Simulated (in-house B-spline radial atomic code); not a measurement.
# At³⁶⁺: excited configurations in jj coupling

Wanted: excitation energies of At³⁶⁺ as differences of total energies (ΔSCF).

Method: Dirac-Hartree-Fock, average of configuration, Fermi nucleus, basis-set limit. Code: in-house B-spline radial atomic code version 1.

## 1. The atom as given

| Item | Value |
| --- | --- |
| element | astatine (Z = 85) |
| charge | +36 |
| electrons | 49 |
| configuration | 1s2 2s2 2p6 3s2 3p6 3d10 4s2 4p6 4d10 4f-3 |
| Hamiltonian | Dirac-Coulomb |
| nucleus | Fermi, rms radius 5.539 fm |

In configurations, a minus sign after the shell means j = l − 1/2 and a plus sign j = l + 1/2; the count of electrons follows.

The run's settings:

```ini
Z = 85
electrons = 49.0
configuration = 1s2 2s2 2p6 3s2 3p6 3d10 4s2 4p6 4d10 4f-3
hamiltonian = dirac
method = hf
spin_polarised = False
nucleus = fermi
rms_radius = 5.539118752509976
mass_number = 210
atomic_mass = 209.987147423
speed_of_light = 137.035999084
```

The reference is known from an earlier run: -22193.072133 hartree in all. Up to eight levels, counted from the top:

| orbital | occupation | energy (eV) | <r> (bohr) |
| --- | --- | --- | --- |
| 3d3/2 | 4 | -4352.92 | 0.1488 |
| 3d5/2 | 6 | -4221.27 | 0.1535 |
| 4s1/2 | 2 | -2343.82 | 0.3461 |
| 4p1/2 | 2 | -2205.07 | 0.3437 |
| 4p3/2 | 4 | -2027.21 | 0.3705 |
| 4d3/2 | 4 | -1803.99 | 0.3625 |
| 4d5/2 | 6 | -1759.90 | 0.3711 |
| 4f5/2 | 3 | -1500.07 | 0.3447 |

## 2. Run with 1s2 2s2 2p6 3s2 3p6 3d10 4s2 4p6 4d10 4f+2 7s1

Changes to the settings of step 1:

```diff
@@ -2,3 +2,3 @@
 electrons = 49.0
-configuration = 1s2 2s2 2p6 3s2 3p6 3d10 4s2 4p6 4d10 4f-3
+configuration = 1s2 2s2 2p6 3s2 3p6 3d10 4s2 4p6 4d10 4f+2 7s1
 hamiltonian = dirac
```

Main fields of the result record, rounded:

```text
status: converged
iterations: 8
energy [hartree]: {"total": -22156.8058407, "kinetic": 26241.1228692, "nuclear": -53699.112189, "coulomb": 5646.50817534, "exact_exchange": -345.324696256}
breit [hartree]: {"gaunt": 31.19823, "retardation": -3.288887, "frequency_dependence": -0.6774367}
qed [hartree]: {"self_energy": 24.27593, "uehling": -5.402282, "wichmann_kroll": 0.2608643}
recoil [hartree]: 0.03497178
total_with_corrections [hartree]: -22110.4044444
orbitals [hartree, bohr; first row names the columns]:
  - ["name", "occ", "eps", "<r>"]
  - ["1s1/2", 2.0, -3595.6914, 0.015288]
  - ["2s1/2", 2.0, -701.63963, 0.063569]
  - ["2p1/2", 2.0, -675.63632, 0.052041]
  - ["2p3/2", 4.0, -580.00403, 0.0613]
  - ["3s1/2", 2.0, -214.12812, 0.16427]
  - ["3p1/2", 2.0, -202.44988, 0.15509]
  - ["3p3/2", 4.0, -180.4441, 0.17138]
  - ["3d3/2", 4.0, -161.7414, 0.1485]
  - ["3d5/2", 6.0, -157.27532, 0.15351]
  - ["4s1/2", 2.0, -87.682648, 0.34463]
  - ["4p1/2", 2.0, -82.401616, 0.34224]
  - ["4p3/2", 4.0, -76.036534, 0.36839]
  - ["4d3/2", 4.0, -67.441574, 0.36064]
  - ["4d5/2", 6.0, -66.321761, 0.36812]
  - ["4f7/2", 2.0, -56.315856, 0.34462]
  - ["7s1/2", 1.0, -19.478299, 1.4315]
sum_r [bohr^k]: {"-1": 631.8309, "1": 11.96563, "2": 5.781186}
energy_minus_base [hartree]: 36.266292
energy_minus_base_with_corrections [hartree]: 36.2505042
```

It took 0.74 s on 1 thread, shared host.

energy_minus_base is the energy less that of the reference run.

## 3. Run with 1s2 2s2 2p6 3s2 3p6 3d10 4s2 4p6 4d10 4f-1 4f+1 6f-1

Changes to the settings of step 2:

```diff
@@ -2,3 +2,3 @@
 electrons = 49.0
-configuration = 1s2 2s2 2p6 3s2 3p6 3d10 4s2 4p6 4d10 4f+2 7s1
+configuration = 1s2 2s2 2p6 3s2 3p6 3d10 4s2 4p6 4d10 4f-1 4f+1 6f-1
 hamiltonian = dirac
```

Result record:

```text
status: converged
iterations: 12
energy [hartree]: {"total": -22159.3297985, "kinetic": 26241.9527558, "nuclear": -53714.6665744, "coulomb": 5658.32273026, "exact_exchange": -344.93871013}
breit [hartree]: {"gaunt": 31.20266, "retardation": -3.288332, "frequency_dependence": -0.6773756}
qed [hartree]: {"self_energy": 24.26375, "uehling": -5.399942, "wichmann_kroll": 0.2607562}
recoil [hartree]: 0.0349525
total_with_corrections [hartree]: -22112.9333243
orbitals [hartree, bohr; first row names the columns]:
  - ["name", "occ", "eps", "<r>"]
  - ["1s1/2", 2.0, -3595.4599, 0.015288]
  - ["2s1/2", 2.0, -701.36536, 0.063569]
  - ["2p1/2", 2.0, -675.37551, 0.05204]
  - ["2p3/2", 4.0, -579.73376, 0.061298]
  - ["3s1/2", 2.0, -213.8435, 0.16429]
  - ["3p1/2", 2.0, -202.22313, 0.15514]
  - ["3p3/2", 4.0, -180.13659, 0.17137]
  - ["3d3/2", 4.0, -161.55882, 0.14861]
  - ["3d5/2", 6.0, -156.93084, 0.15346]
  - ["4s1/2", 2.0, -87.443639, 0.3448]
  - ["4p1/2", 2.0, -82.236635, 0.34233]
  - ["4p3/2", 4.0, -75.779799, 0.3686]
  - ["4d3/2", 4.0, -67.340195, 0.36064]
  - ["4d5/2", 6.0, -66.015544, 0.36849]
  - ["4f5/2", 1.0, -55.704741, 0.34442]
  - ["4f7/2", 1.0, -56.047094, 0.345]
  - ["6f5/2", 1.0, -22.423616, 1.117]
sum_r [bohr^k]: {"-1": 632.0138, "1": 11.65511, "2": 4.924068}
energy_minus_base [hartree]: 33.7423341
energy_minus_base_with_corrections [hartree]: 33.7216243
```

Run time: 1.2 s. Hardware: 1 thread, shared host.

Radial density 4πr²n(r) and radial functions P(r) = rR(r):

| r (bohr) | 4πr²n | 4f7/2 | 6f5/2 |
| --- | --- | --- | --- |
| 0.00151 | 26.61 | 0.0000 | 0.0000 |
| 0.00229 | 44.86 | 0.0000 | 0.0000 |
| 0.00346 | 70.30 | 0.0000 | 0.0000 |
| 0.00523 | 99.68 | 0.0000 | 0.0000 |
| 0.00791 | 122.4 | 0.0001 | 0.0001 |
| 0.0120 | 124.9 | 0.0005 | 0.0003 |
| 0.0181 | 112.9 | 0.0022 | 0.0011 |
| 0.0274 | 122.9 | 0.0097 | 0.0046 |
| 0.0414 | 158.0 | 0.0379 | 0.0172 |
| 0.0625 | 146.8 | 0.1320 | 0.0575 |
| 0.0946 | 133.2 | 0.3916 | 0.1611 |
| 0.143 | 145.5 | 0.9212 | 0.3370 |
| 0.216 | 74.74 | 1.5882 | 0.4096 |
| 0.327 | 78.05 | 1.7917 | -0.0560 |
| 0.494 | 32.27 | 1.1177 | -0.8760 |
| 0.748 | 1.442 | 0.2906 | -0.2972 |
| 1.13 | 1.331 | 0.0200 | 1.1372 |
| 1.71 | 0.2750 | 0.0002 | 0.5189 |
| 2.59 | 0.0005124 | 0.0000 | 0.0224 |
| 3.91 | 2.690e-09 | 0.0000 | 0.0001 |

On the record's full grid the radial density has clear maxima near r = 0.0097, 0.051, 0.12, 0.33, 1.1 bohr.

X-ray form factor of the spherical density:

| sinθ/λ (1/Å) | f (electrons) |
| --- | --- |
| 0 | 49.000 |
| 0.1 | 48.643 |
| 0.2 | 47.631 |
| 0.3 | 46.113 |
| 0.4 | 44.257 |
| 0.6 | 39.971 |
| 0.8 | 35.244 |
| 1 | 30.461 |
| 1.4 | 22.612 |
| 1.8 | 17.859 |
| 2.5 | 13.556 |
| 4 | 7.565 |
| 6 | 4.622 |

## 4. Run with 1s2 2s2 2p6 3s2 3p6 3d10 4s2 4p6 4d10 4f+2 5s1

Changes to the settings of step 3:

```diff
@@ -2,3 +2,3 @@
 electrons = 49.0
-configuration = 1s2 2s2 2p6 3s2 3p6 3d10 4s2 4p6 4d10 4f-1 4f+1 6f-1
+configuration = 1s2 2s2 2p6 3s2 3p6 3d10 4s2 4p6 4d10 4f+2 5s1
 hamiltonian = dirac
```

Result record:

```text
status: converged
iterations: 8
energy [hartree]: {"total": -22182.3213644, "kinetic": 26272.3980387, "nuclear": -53798.2140745, "coulomb": 5689.39738103, "exact_exchange": -345.902709608}
breit [hartree]: {"gaunt": 31.22729, "retardation": -3.292481, "frequency_dependence": -0.6768773}
qed [hartree]: {"self_energy": 24.30192, "uehling": -5.408019, "wichmann_kroll": 0.2611286}
recoil [hartree]: 0.03500261
total_with_corrections [hartree]: -22135.8734055
orbitals [hartree, bohr; first row names the columns]:
  - ["name", "occ", "eps", "<r>"]
  - ["1s1/2", 2.0, -3594.6407, 0.015288]
  - ["2s1/2", 2.0, -700.66855, 0.06357]
  - ["2p1/2", 2.0, -674.64099, 0.052043]
  - ["2p3/2", 4.0, -579.01882, 0.061303]
  - ["3s1/2", 2.0, -213.23251, 0.16428]
  - ["3p1/2", 2.0, -201.5333, 0.15512]
  - ["3p3/2", 4.0, -179.53656, 0.17142]
  - ["3d3/2", 4.0, -160.81795, 0.14854]
  - ["3d5/2", 6.0, -156.35416, 0.15355]
  - ["4s1/2", 2.0, -86.910756, 0.34487]
  - ["4p1/2", 2.0, -81.598816, 0.3426]
  - ["4p3/2", 4.0, -75.250621, 0.36897]
  - ["4d3/2", 4.0, -66.643405, 0.36129]
  - ["4d5/2", 6.0, -65.528521, 0.36883]
  - ["4f7/2", 2.0, -55.503577, 0.34547]
  - ["5s1/2", 1.0, -45.002891, 0.6266]
sum_r [bohr^k]: {"-1": 632.9969, "1": 11.17344, "2": 3.949015}
energy_minus_base [hartree]: 10.7507682
energy_minus_base_with_corrections [hartree]: 10.7815432
```

It took 0.65 s on 1 thread, shared host.

## 5. Configuration 1s2 2s2 2p6 3s2 3p6 3d10 4s2 4p6 4d10 4f-1 4f+1 8d-1

Changes to the settings of step 4:

```diff
@@ -2,3 +2,3 @@
 electrons = 49.0
-configuration = 1s2 2s2 2p6 3s2 3p6 3d10 4s2 4p6 4d10 4f+2 5s1
+configuration = 1s2 2s2 2p6 3s2 3p6 3d10 4s2 4p6 4d10 4f-1 4f+1 8d-1
 hamiltonian = dirac
```

Result record:

```text
status: converged
iterations: 8
energy [hartree]: {"total": -22150.3211374, "kinetic": 26233.1992685, "nuclear": -53673.8508601, "coulomb": 5635.1709372, "exact_exchange": -344.840482964}
breit [hartree]: {"gaunt": 31.20364, "retardation": -3.288257, "frequency_dependence": -0.6774243}
qed [hartree]: {"self_energy": 24.26424, "uehling": -5.399991, "wichmann_kroll": 0.2607586}
recoil [hartree]: 0.03494833
total_with_corrections [hartree]: -22103.9232248
orbitals [hartree, bohr; first row names the columns]:
  - ["name", "occ", "eps", "<r>"]
  - ["1s1/2", 2.0, -3595.9419, 0.015288]
  - ["2s1/2", 2.0, -701.86281, 0.06357]
  - ["2p1/2", 2.0, -675.87134, 0.052041]
  - ["2p3/2", 4.0, -580.22949, 0.061299]
  - ["3s1/2", 2.0, -214.34763, 0.16428]
  - ["3p1/2", 2.0, -202.72312, 0.15513]
  - ["3p3/2", 4.0, -180.64011, 0.17136]
  - ["3d3/2", 4.0, -162.05607, 0.14859]
  - ["3d5/2", 6.0, -157.43849, 0.15345]
  - ["4s1/2", 2.0, -87.902185, 0.34466]
  - ["4p1/2", 2.0, -82.695362, 0.34216]
  - ["4p3/2", 4.0, -76.231649, 0.36842]
  - ["4d3/2", 4.0, -67.79418, 0.36036]
  - ["4d5/2", 6.0, -66.467725, 0.36825]
  - ["4f5/2", 1.0, -56.870331, 0.34127]
  - ["4f7/2", 1.0, -56.50942, 0.34466]
  - ["8d3/2", 1.0, -12.678895, 2.1156]
sum_r [bohr^k]: {"-1": 631.5336, "1": 12.64605, "2": 8.506275}
energy_minus_base [hartree]: 42.7509952
energy_minus_base_with_corrections [hartree]: 42.7317239
```

It took 0.9 s on 1 thread, shared host.

## 6. Configuration 1s2 2s2 2p6 3s2 3p6 3d10 4s2 4p6 4d-4 4d+5 4f+3 5p+1

Changes to the settings of step 5:

```diff
@@ -2,3 +2,3 @@
 electrons = 49.0
-configuration = 1s2 2s2 2p6 3s2 3p6 3d10 4s2 4p6 4d10 4f-1 4f+1 8d-1
+configuration = 1s2 2s2 2p6 3s2 3p6 3d10 4s2 4p6 4d-4 4d+5 4f+3 5p+1
 hamiltonian = dirac
```

Result record:

```text
status: converged
iterations: 8
energy [hartree]: {"total": -22167.5599431, "kinetic": 26250.0623284, "nuclear": -53758.7305618, "coulomb": 5684.6807576, "exact_exchange": -343.572467407}
breit [hartree]: {"gaunt": 31.18431, "retardation": -3.288856, "frequency_dependence": -0.6801914}
qed [hartree]: {"self_energy": 24.2685, "uehling": -5.400045, "wichmann_kroll": 0.260764}
recoil [hartree]: 0.03495977
total_with_corrections [hartree]: -22121.1805058
orbitals [hartree, bohr; first row names the columns]:
  - ["name", "occ", "eps", "<r>"]
  - ["1s1/2", 2.0, -3594.9677, 0.015288]
  - ["2s1/2", 2.0, -700.87172, 0.063564]
  - ["2p1/2", 2.0, -674.90428, 0.052037]
  - ["2p3/2", 4.0, -579.23369, 0.06129]
  - ["3s1/2", 2.0, -213.19726, 0.16427]
  - ["3p1/2", 2.0, -201.51676, 0.15507]
  - ["3p3/2", 4.0, -179.54103, 0.17136]
  - ["3d3/2", 4.0, -160.82569, 0.14846]
  - ["3d5/2", 6.0, -156.37164, 0.15375]
  - ["4s1/2", 2.0, -86.835061, 0.34505]
  - ["4p1/2", 2.0, -81.57781, 0.34273]
  - ["4p3/2", 4.0, -75.186951, 0.36902]
  - ["4d3/2", 4.0, -66.644578, 0.36143]
  - ["4d5/2", 5.0, -65.608743, 0.36863]
  - ["4f7/2", 3.0, -55.433026, 0.34574]
  - ["5p3/2", 1.0, -40.410008, 0.67349]
sum_r [bohr^k]: {"-1": 632.5322, "1": 11.19866, "2": 3.999826}
energy_minus_base [hartree]: 25.5121895
energy_minus_base_with_corrections [hartree]: 25.4744428
```

Run time: 0.69 s. Hardware: 1 thread, shared host.

## 7. 1s2 2s2 2p6 3s2 3p6 3d10 4s2 4p6 4d10 4f+3

Changes to the settings of step 6:

```diff
@@ -2,3 +2,3 @@
 electrons = 49.0
-configuration = 1s2 2s2 2p6 3s2 3p6 3d10 4s2 4p6 4d-4 4d+5 4f+3 5p+1
+configuration = 1s2 2s2 2p6 3s2 3p6 3d10 4s2 4p6 4d10 4f+3
 hamiltonian = dirac
```

Result record:

```text
status: converged
iterations: 8
energy [hartree]: {"total": -22192.0196476, "kinetic": 26272.3331608, "nuclear": -53848.0932564, "coulomb": 5731.5895379, "exact_exchange": -347.849090018}
breit [hartree]: {"gaunt": 31.19078, "retardation": -3.289687, "frequency_dependence": -0.6771467}
qed [hartree]: {"self_energy": 24.26205, "uehling": -5.399429, "wichmann_kroll": 0.2607314}
recoil [hartree]: 0.03493625
total_with_corrections [hartree]: -22145.63741
orbitals [hartree, bohr; first row names the columns]:
  - ["name", "occ", "eps", "<r>"]
  - ["1s1/2", 2.0, -3593.8734, 0.015288]
  - ["2s1/2", 2.0, -699.72517, 0.063566]
  - ["2p1/2", 2.0, -673.74487, 0.052037]
  - ["2p3/2", 4.0, -578.09748, 0.061296]
  - ["3s1/2", 2.0, -212.18869, 0.16434]
  - ["3p1/2", 2.0, -200.49642, 0.15514]
  - ["3p3/2", 4.0, -178.5405, 0.1715]
  - ["3d3/2", 4.0, -159.78298, 0.14857]
  - ["3d5/2", 6.0, -155.37878, 0.15365]
  - ["4s1/2", 2.0, -86.161631, 0.34605]
  - ["4p1/2", 2.0, -80.86152, 0.3438]
  - ["4p3/2", 4.0, -74.611177, 0.37027]
  - ["4d3/2", 4.0, -65.95227, 0.36307]
  - ["4d5/2", 6.0, -64.937995, 0.37052]
  - ["4f7/2", 3.0, -54.779151, 0.34807]
sum_r [bohr^k]: {"-1": 633.5835, "1": 10.92851, "2": 3.676736}
energy_minus_base [hartree]: 1.052485
energy_minus_base_with_corrections [hartree]: 1.01753867
```

Wall time 0.63 s (1 thread, shared host).

## 8. Configuration 1s2 2s2 2p6 3s2 3p6 3d10 4s2 4p6 4d10 4f-2 4f+1

Changes to the settings of step 7:

```diff
@@ -2,3 +2,3 @@
 electrons = 49.0
-configuration = 1s2 2s2 2p6 3s2 3p6 3d10 4s2 4p6 4d10 4f+3
+configuration = 1s2 2s2 2p6 3s2 3p6 3d10 4s2 4p6 4d10 4f-2 4f+1
 hamiltonian = dirac
```

Result record:

```text
status: converged
iterations: 8
energy [hartree]: {"total": -22192.6434284, "kinetic": 26274.2306044, "nuclear": -53852.3420256, "coulomb": 5732.67614097, "exact_exchange": -347.208148165}
breit [hartree]: {"gaunt": 31.21294, "retardation": -3.28965, "frequency_dependence": -0.6768495}
qed [hartree]: {"self_energy": 24.25951, "uehling": -5.399389, "wichmann_kroll": 0.2607294}
recoil [hartree]: 0.03493382
total_with_corrections [hartree]: -22146.2412039
orbitals [hartree, bohr; first row names the columns]:
  - ["name", "occ", "eps", "<r>"]
  - ["1s1/2", 2.0, -3593.8221, 0.015288]
  - ["2s1/2", 2.0, -699.67096, 0.063566]
  - ["2p1/2", 2.0, -673.69437, 0.052038]
  - ["2p3/2", 4.0, -578.04057, 0.061295]
  - ["3s1/2", 2.0, -212.14454, 0.16435]
  - ["3p1/2", 2.0, -200.54539, 0.15522]
  - ["3p3/2", 4.0, -178.44182, 0.17147]
  - ["3d3/2", 4.0, -159.90722, 0.14875]
  - ["3d5/2", 6.0, -155.21371, 0.15354]
  - ["4s1/2", 2.0, -86.144028, 0.34609]
  - ["4p1/2", 2.0, -80.977937, 0.34374]
  - ["4p3/2", 4.0, -74.536914, 0.37041]
  - ["4d3/2", 4.0, -66.182076, 0.36269]
  - ["4d5/2", 6.0, -64.763567, 0.37092]
  - ["4f5/2", 2.0, -55.09169, 0.34476]
  - ["4f7/2", 1.0, -54.695252, 0.34833]
sum_r [bohr^k]: {"-1": 633.6335, "1": 10.92371, "2": 3.673276}
energy_minus_base [hartree]: 0.428704255
energy_minus_base_with_corrections [hartree]: 0.413744709
```

It took 0.7 s on 1 thread, shared host.

## 9. Energies above the reference

| net move | configuration | energy above the reference (eV) | with Breit, QED, recoil (eV) | largest <r> (bohr) |
| --- | --- | --- | --- | --- |
| 4f5/2 → 4f7/2 | 1s2 2s2 2p6 3s2 3p6 3d10 4s2 4p6 4d10 4f-2 4f+1 | 11.666 | 11.259 | 0.371 |
| 3×4f5/2 → 3×4f7/2 | 1s2 2s2 2p6 3s2 3p6 3d10 4s2 4p6 4d10 4f+3 | 28.640 | 27.689 | 0.371 |
| 3×4f5/2 → 2×4f7/2, 5s | 1s2 2s2 2p6 3s2 3p6 3d10 4s2 4p6 4d10 4f+2 5s1 | 292.54 | 293.38 | 0.627 |
| 4d5/2, 3×4f5/2 → 3×4f7/2, 5p3/2 | 1s2 2s2 2p6 3s2 3p6 3d10 4s2 4p6 4d-4 4d+5 4f+3 5p+1 | 694.22 | 693.19 | 0.673 |
| 2×4f5/2 → 4f7/2, 6f5/2 | 1s2 2s2 2p6 3s2 3p6 3d10 4s2 4p6 4d10 4f-1 4f+1 6f-1 | 918.18 | 917.61 | 1.12 |
| 3×4f5/2 → 2×4f7/2, 7s | 1s2 2s2 2p6 3s2 3p6 3d10 4s2 4p6 4d10 4f+2 7s1 | 986.86 | 986.43 | 1.43 |
| 2×4f5/2 → 4f7/2, 8d3/2 | 1s2 2s2 2p6 3s2 3p6 3d10 4s2 4p6 4d10 4f-1 4f+1 8d-1 | 1163.31 | 1162.79 | 2.12 |

What this shows: At the bottom stands 4f5/2 → 4f7/2 (11.666 eV), at the top 2×4f5/2 → 4f7/2, 8d3/2 (1163.31 eV). Two partly filled shells share a symmetry and can mix in the average, which may lower the energy, for: 2×4f5/2 → 4f7/2, 6f5/2. These are averages over configurations, without correlation, not spectroscopic levels.
